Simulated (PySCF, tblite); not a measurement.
# C5H9B2BrO: geometry, infrared bands and NMR shifts

Aim: predict the infrared bands and NMR shifts of C5H9B2BrO (`CCOBBC#CCBr`).

The runs use tblite 0.8.0 and PySCF 2.14.0, with density-fitted response routines of our own; the level of theory stands in each step. All values are computed, except where a source is named. Atoms are numbered from 0 throughout.

### Step 1. The molecule as given

18 atoms, charge 0, multiplicity 1; geometry from: force field or distance geometry start.

Bonds of the start (Å): C0–C1 1.51, C1–O2 1.41, O2–B3 1.46, B3–B4 1.67, B4–C5 1.53, C5–C6 1.21, C6–C7 1.47, C7–Br8 1.93, C0–H9 1.12, C0–H10 1.12, C0–H11 1.10, C1–H12 1.12, C1–H13 1.13, B3–H14 1.18, B4–H15 1.18, C7–H16 1.11, C7–H17 1.10.

### Step 2. Geometry optimisation with GFN2-xTB

Job settings and geometry (Å):

```
{"job": {"kind": "relax", "xc": "GFN2-xTB", "basis": "xTB"}, "charge": 0, "multiplicity": 1}
C     -2.334200     1.337700    -0.090200
C     -1.875200    -0.100800    -0.097100
O     -1.167300    -0.366700    -1.284100
B     -0.678900    -1.742300    -1.271500
B      0.848800    -2.081400    -0.697200
C      1.696100    -0.951100    -0.114700
C      2.352600    -0.047300     0.351700
C      3.136000     1.054600     0.928000
Br     1.960700     2.540900     1.284200
H     -2.898500     1.556300     0.854300
H     -3.021000     1.517300    -0.954700
H     -1.474200     2.021600    -0.158800
H     -2.772800    -0.760500     0.014400
H     -1.206800    -0.245300     0.800000
H     -1.348400    -2.615100    -1.693400
H      1.254600    -3.186900    -0.697600
H      3.607100     0.720700     1.872200
H      3.912700     1.354600     0.202800
```

Command:

```
> OMP_NUM_THREADS=1 python probes_run.py task.json out
```

The driver reads the jobs from task.json and runs them one after another.

**Question.** This job is followed by: GFN2-xTB harmonic vibrations, gas phase; GIAO PBE0/pcSseg-1 NMR shielding, non-relativistic, gas phase. What will the session give for the following? strongest single infrared mode (GFN2-xTB); zero-point energy (GFN2-xTB); 13C shifts against TMS (PBE0/pcSseg-1); 1H shifts against TMS (PBE0/pcSseg-1, means over atoms taken as alike); 17O shifts against H2O (PBE0/pcSseg-1); 11B shifts against BF3·OEt2 (PBE0/pcSseg-1); 79Br shifts against HBr (PBE0/pcSseg-1).

The runs gave:

| quantity | value |
| --- | --- |
| strongest single infrared mode (GFN2-xTB) | 2514 cm⁻¹, 198 km/mol |
| zero-point energy (GFN2-xTB) | 81.8 kcal/mol |
| 13C shifts against TMS (PBE0/pcSseg-1) | 171.6, 112.1, 74.0, 34.8, 22.2 ppm |
| 1H shifts against TMS (PBE0/pcSseg-1, means over atoms taken as alike) | 8.42, 5.74, 4.88, 4.19, 1.53 ppm |
| 17O shifts against H2O (PBE0/pcSseg-1) | 255.4 ppm |
| 11B shifts against BF3·OEt2 (PBE0/pcSseg-1) | 85.4, 55.2 ppm |
| 79Br shifts against HBr (PBE0/pcSseg-1) | 599 ppm |

**Reading.** Over 152 steps the energy fell by 1.418 eV; of the close pairs, O2–B3 changed most, 1.460 to 1.331 Å. No mode is imaginary among the 48: a minimum at this level. The strongest single mode, at 2514 cm⁻¹, moves mainly H14. Unscaled tight-binding wavenumbers are off by several per cent, some by more. Its intensities can rank the bands wrongly. C7 stands next to heavy halogen, whose spin-orbit shielding this run leaves out, so the computed shift lies too far downfield, most of all for carbon beside Br or I. At PBE0/pcSseg-1: The largest span, 1820 ppm, is at Br8, where the paramagnetic term is -1102 ppm. Spin-orbit coupling is left out, which matters for shieldings and couplings at and beside the heavy atoms.

Wall-clock times with 18 atoms in the input: PBE0/pcSseg-1 NMR shielding in PySCF, 88 s, on one thread of Arm Neoverse N1. Each time covers all that its run computed. The hosts were shared, so the times are rough.
